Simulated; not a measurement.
# Nb2O5: the cost of one run

Program: an electronic-structure code. Level of theory: DFT PBE, scalar-relativistic, plane waves, PAW. These are calculated values, not measurements.

## 1. The system as given

It takes space group P-3m1 (No. 164, trigonal). The conventional cell has a = 6.577 Å, b = 6.577 Å, c = 3.994 Å, α = 90.00°, β = 90.00°, γ = 120.00°. Nb (site symmetry 3m) has 5 O at 1.81 to 2.19 Å as nearest neighbours. O (site symmetry 3m) is surrounded by 2 Nb at 1.81 to 2.19 Å. O (site symmetry 2/m) has 2 Nb at 1.91 Å as nearest neighbours.

Structure file:

```xyz
7
Lattice="6.5767 0.0000 0.0000 -3.2884 5.6956 0.0000 0.0000 0.0000 3.9940" Properties=species:S:1:pos:R:3 pbc="T T T"
Nb    3.2884    1.8985    2.2053
Nb    0.0000    3.7971    1.7887
O     3.2884    1.8985    0.0175
O     3.2884    0.0000    1.9970
O    -1.6442    2.8478    1.9970
O     1.6442    2.8478    1.9970
O     0.0000    3.7971    3.9765
```

It is the end of an earlier relaxation with the same method, from a generated guess; it needn't be the stable form of this composition. At a tolerance of 0.02 Å it has space group P-3m1 (No. 164); it has 21.37 Å³/atom, an uncorrected energy of -2.60 eV/atom over the elements.

## 2. Electronic structure at the relaxed geometry

input.yaml reads:

```yaml
crystal:
  lattice:
    - [6.5767208104, 0.0, 0.0]
    - [-3.2883604052, 5.6956072954, 0.0]
    - [0.0, 0.0, 3.9940440459]
  atoms:
    - { symbol: Nb, position: [0.6666666667, 0.3333333333, 0.5521481278] }
    - { symbol: Nb, position: [0.3333333333, 0.6666666667, 0.4478518722] }
    - { symbol: O, position: [0.6666666667, 0.3333333333, 0.0043827733] }
    - { symbol: O, position: [0.5, 0.0, 0.5] }
    - { symbol: O, position: [0.0, 0.5, 0.5] }
    - { symbol: O, position: [0.5, 0.5, 0.5] }
    - { symbol: O, position: [0.3333333333, 0.6666666667, 0.9956172267] }
basis:
  ecutwfc: 420
kpoints:
  mp_grid: { grid: [6, 6, 8] }
  band_path:
    path:
      - [[0.0, 0.0, 0.0], [0.5, 0.0, 0.0], [0.33333333, 0.33333333, 0.0], [0.0, 0.0, 0.0], [0.0, 0.0, 0.5], [0.5, 0.0, 0.5], [0.33333333, 0.33333333, 0.5], [0.0, 0.0, 0.5]]
      - [[0.5, 0.0, 0.5], [0.5, 0.0, 0.0]]
      - [[0.33333333, 0.33333333, 0.5], [0.33333333, 0.33333333, 0.0]]
    npoints: 14
hamiltonian:
  xc: pbe
scf:
  occupations: { method: gaussian, width: 0.02 }
  n_extra_bands: 17
output:
  forces: true
  stress: true
  eigenvalues: true
  populations: true
  dos: { projected: true, de: 0.02, nscf_kmesh: { grid: [9, 9, 12] } }
  bader: true
  write_density: true
  write_potential: true
  elf: true
  volumetric_format: npy
```

Command:

```console
$ dft run input.yaml --threads 1 --pin off --max-ram 2560MiB --backend cpu --events-out ev --progress --plain --runs-dir out
```

**Question.** How long does this run take on 1 thread of Arm Neoverse V2, shared host, and how much memory does it need?

About 2.1 min, with a peak of 0.69 GiB.
